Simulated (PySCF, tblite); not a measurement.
# C₅H₁₁GeNS: geometry, infrared bands and NMR shifts

Wanted: the infrared bands and NMR shifts of C₅H₁₁GeNS (`CC(=S)NC1[CH2][GeH2][CH2]1`), by calculation.

Computed with tblite 0.8.0 and PySCF 2.14.0, with density-fitted response routines of our own, on a single molecule in the gas phase. Atoms are numbered from 0 throughout.

**1. Starting geometry**

19 atoms, charge 0, multiplicity 1; geometry from: force field or distance geometry start.

Bonds of the start (Å): C0–C1 1.49, C1–S2 1.64, C1–N3 1.44, N3–C4 1.46, C4–C5 1.53, C5–Ge6 1.94, Ge6–C7 1.93, C7–C4 1.54, C0–H8 1.11, C0–H9 1.12, C0–H10 1.10, N3–H11 1.06, C4–H12 1.12, C5–H13 1.11, C5–H14 1.12, Ge6–H15 1.55, Ge6–H16 1.55, C7–H17 1.12, C7–H18 1.11.

**2. Optimising the geometry with GFN2-xTB**

Job settings and geometry (Å):

```
{"job": {"kind": "relax", "xc": "GFN2-xTB", "basis": "xTB"}, "charge": 0, "multiplicity": 1}
C     -2.556800     0.259800    -0.658200
C     -1.903500    -1.014400    -0.259300
S     -2.708500    -2.433700    -0.399200
N     -0.597500    -1.019900     0.350800
C      0.202500     0.188000     0.547500
C      1.494500    -0.064300     1.323200
Ge     2.676900     0.442200    -0.131300
C      0.866800     0.639300    -0.767600
H     -3.522700     0.064400    -1.175800
H     -2.773800     0.877300     0.247300
H     -1.913100     0.826600    -1.352000
H     -0.229200    -1.946200     0.702300
H     -0.397200     1.003600     1.021000
H      1.665200    -1.122400     1.618600
H      1.603900     0.642000     2.185900
H      3.381000     1.798500     0.121400
H      3.412500    -0.768800    -0.752100
H      0.659500    -0.059200    -1.621100
H      0.629700     1.696600    -1.008800
```

The run is started by

```bash
> OMP_NUM_THREADS=1 python probes_run.py task.json out
```

One launch serves the whole session: the jobs run in the order shown.

What it wrote:

```text
step      E/eV     max force
  0    -662.39532    2.952
  1    -662.72199    1.331
  2    -662.83197    0.836
  3    -662.94070    0.761
  4    -663.00768    0.499
  5    -663.04544    0.478
  6    -663.07999    0.456
  7    -663.10665    0.439
  8    -663.12217    0.260
  9    -663.13037    0.218
 10    -663.13632    0.190
 11    -663.14128    0.164
 12    -663.14528    0.164
 13    -663.14856    0.151
 14    -663.15115    0.110
 15    -663.15289    0.110
 16    -663.15389    0.062
 17    -663.15456    0.061
 18    -663.15521    0.076
 19    -663.15585    0.092
 20    -663.15639    0.061
 21    -663.15680    0.043
 22    -663.15716    0.044
 23    -663.15753    0.065
 24    -663.15787    0.055
 25    -663.15813    0.048
 26    -663.15836    0.044
 27    -663.15860    0.049
 28    -663.15886    0.045
 29    -663.15912    0.037
 30    -663.15940    0.048
 31    -663.15973    0.075
 32    -663.16012    0.089
 33    -663.16050    0.067
 34    -663.16084    0.042
 35    -663.16121    0.052
 36    -663.16177    0.105
 37    -663.16270    0.149
 38    -663.16405    0.151
 39    -663.16561    0.096
 40    -663.16700    0.079
 41    -663.16810    0.090
 42    -663.16909    0.088
 43    -663.16998    0.064
 44    -663.17062    0.047
 45    -663.17111    0.049
 46    -663.17161    0.058
 47    -663.17222    0.061
 48    -663.17288    0.062
 49    -663.17349    0.058
 50    -663.17404    0.069
 51    -663.17463    0.075
 52    -663.17491    0.091
 53    -663.17590    0.083
 54    -663.17665    0.056
 55    -663.17767    0.066
 56    -663.17812    0.065
 57    -663.17869    0.058
 58    -663.17923    0.061
 59    -663.17967    0.060
 60    -663.18002    0.045
 61    -663.18031    0.040
 62    -663.18055    0.040
 63    -663.18073    0.045
 64    -663.18095    0.045
 65    -663.18122    0.050
 66    -663.18175    0.069
 67    -663.18211    0.063
 68    -663.18265    0.058
 69    -663.18309    0.055
 70    -663.18356    0.060
 71    -663.18402    0.088
 72    -663.18443    0.091
 73    -663.18518    0.054
 74    -663.18619    0.056
 75    -663.18681    0.057
 76    -663.18757    0.056
 77    -663.18826    0.069
 78    -663.18911    0.059
 79    -663.18996    0.079
 80    -663.19074    0.104
 81    -663.19183    0.064
 82    -663.19300    0.077
 83    -663.19375    0.071
 84    -663.19467    0.079
 85    -663.19564    0.075
 86    -663.19658    0.062
 87    -663.19735    0.063
 88    -663.19803    0.062
 89    -663.19868    0.071
 90    -663.19958    0.083
 91    -663.20074    0.070
 92    -663.20308    0.056
 93    -663.20362    0.051
 94    -663.20417    0.052
 95    -663.20466    0.057
 96    -663.20531    0.050
 97    -663.20643    0.054
 98    -663.20684    0.052
 99    -663.20733    0.038
100    -663.20774    0.035
101    -663.20809    0.032
102    -663.20828    0.025
103    -663.20843    0.032
104    -663.20862    0.028
105    -663.20885    0.034
106    -663.20906    0.031
107    -663.20923    0.036
108    -663.20936    0.034
109    -663.20953    0.030
110    -663.20971    0.032
111    -663.20986    0.028
112    -663.20997    0.023
113    -663.21004    0.017
114    -663.21008    0.014
115    -663.21011    0.014
116    -663.21014    0.012
117    -663.21018    0.016
118    -663.21024    0.020
119    -663.21030    0.021
120    -663.21036    0.021
121    -663.21045    0.022
122    -663.21057    0.024
123    -663.21072    0.034
124    -663.21085    0.035
125    -663.21096    0.026
126    -663.21106    0.021
127    -663.21118    0.021
128    -663.21129    0.022
129    -663.21136    0.018
130    -663.21139    0.013
131    -663.21142    0.013
132    -663.21144    0.011
133    -663.21146    0.009
```

Along the way: (not every step is listed)

| step | energy from step 0 (eV) | largest force (eV/Å) |
| --- | --- | --- |
| 0 | 0.0000 | 2.9518 |
| 1 | -0.3267 | 1.3309 |
| 2 | -0.4366 | 0.8355 |
| 3 | -0.5454 | 0.7612 |
| 4 | -0.6124 | 0.4990 |
| 5 | -0.6501 | 0.4780 |
| 6 | -0.6847 | 0.4556 |
| 7 | -0.7113 | 0.4393 |
| 8 | -0.7269 | 0.2596 |
| 20 | -0.7611 | 0.0613 |
| 32 | -0.7648 | 0.0888 |
| 44 | -0.7753 | 0.0472 |
| 56 | -0.7828 | 0.0650 |
| 68 | -0.7873 | 0.0583 |
| 80 | -0.7954 | 0.1035 |
| 92 | -0.8078 | 0.0561 |
| 104 | -0.8133 | 0.0280 |
| 116 | -0.8148 | 0.0117 |
| 128 | -0.8160 | 0.0217 |
| 129 | -0.8160 | 0.0184 |
| 130 | -0.8161 | 0.0135 |
| 131 | -0.8161 | 0.0133 |
| 132 | -0.8161 | 0.0112 |
| 133 | -0.8161 | 0.0093 |

Distances of close pairs at the start and the end, largest changes first:

| bond | before (Å) | after (Å) | change (Å) |
| --- | --- | --- | --- |
| C1–N3 | 1.441 | 1.340 | -0.102 |
| Ge6–C7 | 1.929 | 1.988 | +0.059 |
| Ge6–H15 | 1.549 | 1.503 | -0.046 |
| C5–Ge6 | 1.942 | 1.988 | +0.046 |
| N3–H11 | 1.057 | 1.013 | -0.044 |
| Ge6–H16 | 1.547 | 1.505 | -0.042 |
| C5–H14 | 1.120 | 1.087 | -0.033 |
| C7–H17 | 1.122 | 1.090 | -0.032 |

The end geometry stands in the next job.

**3. Harmonic vibrations with GFN2-xTB**

Job settings and geometry (Å):

```
{"job": {"kind": "ir", "xc": "GFN2-xTB", "basis": "xTB"}, "charge": 0, "multiplicity": 1}
C     -2.679551     0.398471     0.085339
C     -1.999889    -0.898100    -0.217027
S     -2.858234    -2.279218    -0.465449
N     -0.662935    -0.935959    -0.290452
C      0.293326     0.112058    -0.066410
C      1.152492    -0.080298     1.204952
Ge     2.710168     0.686378     0.236643
C      1.380443     0.195154    -1.157538
H     -3.753655     0.239023     0.109990
H     -2.357629     0.784051     1.052602
H     -2.452277     1.140995    -0.680013
H     -0.272930    -1.851950    -0.477714
H     -0.237599     1.061852    -0.007976
H      1.290432    -1.141599     1.411287
H      0.740760     0.385509     2.096744
H      2.942419     2.157711     0.434974
H      4.036126    -0.023653     0.271630
H      1.586161    -0.795485    -1.563462
H      1.132568     0.854309    -1.985581
```

What it wrote:

```text
mode    cm-1     km/mol
  1      -4.0      0.27
  2      56.0      3.25
  3      64.5      2.57
  4     174.1      0.45
  5     192.9      1.54
  6     225.6      5.09
  7     352.0      0.35
  8     370.2     10.72
  9     392.6     20.11
 10     428.2      5.05
 11     440.5      1.26
 12     462.7      1.11
 13     500.3     16.55
 14     561.6     85.16
 15     596.0     10.54
 16     626.5    185.30
 17     667.7     46.15
 18     724.6      9.54
 19     783.4     28.04
 20     806.7    173.16
 21     821.5    155.66
 22     910.7     14.02
 23     995.0      3.45
 24     998.6      5.02
 25    1002.2      1.55
 26    1049.9     12.51
 27    1071.0     26.82
 28    1143.7      9.23
 29    1151.7      0.18
 30    1169.0     13.99
 31    1207.8     53.16
 32    1258.1      1.55
 33    1289.9     14.98
 34    1342.0     23.21
 35    1383.2     26.18
 36    1444.5      3.84
 37    1449.7      0.23
 38    1465.1    123.91
 39    1470.7      8.60
 40    1483.7    498.81
 41    1933.9    274.34
 42    2013.3    478.64
 43    2973.9      8.90
 44    2977.6     18.63
 45    2990.7     30.24
 46    2993.1     13.58
 47    3001.6      9.99
 48    3005.0     43.99
 49    3008.2     30.26
 50    3063.0      8.85
 51    3388.8     14.77
```

Which atoms move in the most intense modes:

| cm⁻¹ | km/mol | atoms |
| --- | --- | --- |
| 562 | 85.2 | H16 47 %, H15 41 % |
| 626 | 185.3 | H11 62 %, N3 12 % |
| 807 | 173.2 | H16 26 %, H15 16 %, C0 11 % |
| 822 | 155.7 | H15 32 %, H16 16 % |
| 1465 | 123.9 | H9 35 %, H10 30 %, H8 12 % |
| 1484 | 498.8 | N3 37 %, C1 32 % |
| 1934 | 274.3 | H16 62 %, H15 37 % |
| 2013 | 478.6 | H15 62 %, H16 36 % |

**4. Nuclear shieldings: PBE0/pcSseg-1**

Settings changed since step 3:

```diff
@@ -1,2 +1,2 @@
-{"job": {"kind": "ir", "xc": "GFN2-xTB", "basis": "xTB"}, "charge": 0, "multiplicity": 1}
+{"job": {"kind": "nmr", "xc": "PBE0", "basis": "pcSseg-1"}, "charge": 0, "multiplicity": 1}
 C     -2.679551     0.398471     0.085339
```

Method: GIAO PBE0/pcSseg-1 NMR shielding, non-relativistic, gas phase.

What it wrote:

```text
coarse grid: 71944 points
cycle   1  E = -2725.9870507336  dE =  3.940e-01  |g| = 9.738e-01  |ddm| = 4.093e+00
cycle   2  E = -2725.8628150495  dE =  1.242e-01  |g| = 1.173e+00  |ddm| = 1.727e+00
cycle   3  E = -2726.0834215063  dE = -2.206e-01  |g| = 2.874e-01  |ddm| = 1.298e+00
cycle   4  E = -2726.1032554729  dE = -1.983e-02  |g| = 8.957e-02  |ddm| = 3.922e-01
cycle   5  E = -2726.1049619266  dE = -1.706e-03  |g| = 2.184e-02  |ddm| = 1.141e-01
cycle   6  E = -2726.1050907838  dE = -1.289e-04  |g| = 6.092e-03  |ddm| = 2.888e-02
cycle   7  E = -2726.1050982517  dE = -7.468e-06  |g| = 1.917e-03  |ddm| = 6.685e-03
final grid: 150912 points
cycle   8  E = -2726.1051290039  dE =  7.400e-07  |g| = 2.753e-03  |ddm| = 5.449e-03
cycle   9  E = -2726.1051261089  dE =  2.895e-06  |g| = 4.379e-03  |ddm| = 7.202e-03
cycle  10  E = -2726.1051306748  dE = -4.566e-06  |g| = 5.548e-04  |ddm| = 4.829e-03
cycle  11  E = -2726.1051307474  dE = -7.257e-08  |g| = 9.818e-05  |ddm| = 5.984e-04
cycle  12  E = -2726.1051307498  dE = -2.421e-09  |g| = 1.519e-05  |ddm| = 1.187e-04
cycle  13  E = -2726.1051307498  dE = -3.001e-11  |g| = 4.145e-06  |ddm| = 1.372e-05
converged SCF energy = -2726.1051307498

GIAO shielding tensors (ppm)
atom      isotropic    diamagn.    paramagn.     s11        s22        s33       span
  0 C      157.792     249.452     -91.660    137.733    151.105    184.538     46.805
  1 C      -18.305     252.323    -270.628   -168.309    -13.873    127.266    295.575
  2 S      141.051    1056.120    -915.069   -175.511    151.072    447.592    623.103
  3 N       68.336     328.844    -260.509    -50.808     93.602    162.213    213.021
  4 C      133.983     243.897    -109.914    107.398    135.895    158.656     51.258
  5 C      157.536     250.143     -92.606    123.878    154.801    193.930     70.052
  6 Ge    1527.930    2757.251   -1229.321   1413.592   1544.708   1625.490    211.898
  7 C      157.893     249.932     -92.039    124.716    155.484    193.480     68.764
  8 H       28.860      28.313       0.547     23.774     29.546     33.259      9.484
  9 H       29.536      30.728      -1.192     25.008     29.850     33.748      8.740
 10 H       29.478      30.326      -0.848     25.028     29.467     33.940      8.912
 11 H       24.798      35.448     -10.650     19.321     26.138     28.935      9.614
 12 H       27.921      34.304      -6.383     24.286     26.569     32.909      8.622
 13 H       29.856      31.544      -1.688     26.056     29.272     34.239      8.182
 14 H       29.535      30.965      -1.430     24.820     27.437     36.347     11.527
 15 H       27.528      29.204      -1.677     20.865     22.709     39.009     18.145
 16 H       27.384      28.726      -1.343     20.381     22.186     39.584     19.203
 17 H       29.897      31.539      -1.642     25.956     29.270     34.465      8.508
 18 H       29.515      30.622      -1.107     24.978     26.940     36.627     11.648
```

Run time: 2.4 min. Hardware: 1 thread of Intel Xeon at 2.50GHz, shared host; peak memory 0.97 GiB.

The references, computed at this level on geometries of the same kind, shield at (ppm): 1H TMS 31.72, 13C TMS 186.9, 15N NH3 267.7, 33S CS2 504, 73Ge GeMe4 1331. Their shielding less the atom's gives the shift. The references are single molecules in the gas phase, so shifts against H2O, NH3, PH3, H3PO4 or CFCl3 are not on the usual liquid scales and can be off by tens of ppm. Atoms listed in one row are averaged.

| atoms | environment | σ (ppm) | δ (ppm) |
| --- | --- | --- | --- |
| C1 | thiocarbonyl carbon | -18.3 | 205.2 |
| C4 | sp3 CH bonded to N | 134.0 | 52.9 |
| C5, C7 | sp3 CH2 bonded to Ge | 157.7 | 29.2 |
| C0 | methyl carbon | 157.8 | 29.1 |
| H11 | hydrogen on a thioamide-type nitrogen | 24.80 | 6.92 |
| H16 | hydrogen on a germanium bonded to 2 C, in a 4-membered ring | 27.38 | 4.33 |
| H15 | hydrogen on a germanium bonded to 2 C, in a 4-membered ring | 27.53 | 4.19 |
| H12 | hydrogen on an sp3 CH bonded to N | 27.92 | 3.80 |
| H8, H9, H10 | hydrogen on a methyl carbon | 29.29 | 2.43 |
| H14, H18 | hydrogen on an sp3 CH2 bonded to Ge | 29.52 | 2.19 |
| H13, H17 | hydrogen on an sp3 CH2 bonded to Ge | 29.88 | 1.84 |
| S2 | thione sulfur | 141 | 363 |
| N3 | thioamide-type nitrogen | 68.3 | 199.4 |
| Ge6 | germanium bonded to 2 C, 2 H, in a 4-membered ring | 1528 | -197 |

Charges from the same density, by scheme (e):

| atoms | Mulliken | IAO | Hirshfeld | ESP fit |
| --- | --- | --- | --- | --- |
| C0 | -0.21 | -0.44 | -0.12 | -0.29 |
| C1 | -0.05 | 0.06 | 0.08 | 0.20 |
| S2 | -0.23 | -0.27 | -0.27 | -0.37 |
| N3 | -0.39 | -0.26 | -0.08 | -0.60 |
| C4 | -0.08 | 0.00 | 0.02 | 1.06 |
| C5, C7 | -0.36 | -0.51 | -0.16 | -0.65 |
| Ge6 | 0.36 | 0.60 | 0.34 | 0.42 |

Mayer bond orders: C0–C1 1.00, C1–S2 1.64, C1–N3 1.27, N3–C4 0.88, C4–C5 0.96, C5–Ge6 0.95, Ge6–C7 0.95, C7–C4 0.96.

Ring of atoms C4, C5, Ge6, C7: NICS(0) -2.8, NICS(1) -2.0, NICS(1)zz 4.1 ppm (means of both faces).

**5. What came out**

| quantity | value |
| --- | --- |
| strongest single infrared mode (GFN2-xTB) | 1484 cm⁻¹, 499 km/mol |
| zero-point energy (GFN2-xTB) | 91.3 kcal/mol |
| 13C shifts against TMS (PBE0/pcSseg-1, means over atoms taken as alike) | 205.2, 52.9, 29.2, 29.1 ppm |
| 1H shifts against TMS (PBE0/pcSseg-1, means over atoms taken as alike) | 6.92, 4.33, 4.19, 3.80, 2.43, 2.19, 1.84 ppm |
| 33S shifts against CS2 (PBE0/pcSseg-1) | 363 ppm |
| 15N shifts against NH3 (PBE0/pcSseg-1) | 199.4 ppm |
| 73Ge shifts against GeMe4 (PBE0/pcSseg-1) | -197 ppm |

What this shows: The optimisation took 133 steps and gained 0.816 eV; among the close pairs (by a distance rule), C1–N3 changed most, from 1.441 to 1.340 Å. The lowest mode is slightly imaginary (4i cm⁻¹), a soft motion within the noise of the Hessian, so the minimum is not strictly shown. GFN2-xTB is a fitted tight-binding method: band positions and strengths are rough. Its intensities can rank the bands wrongly. The most deshielded carbon is C1 (thiocarbonyl carbon), at 205.2 ppm: low-lying n→π* states of the double bond to the heteroatom give a large paramagnetic term (-271 ppm). At PBE0/pcSseg-1: The largest span, 623 ppm, is at S2, where the paramagnetic term is -915 ppm. Spin-orbit coupling is left out, which matters for shieldings and couplings at and beside the heavy atoms.
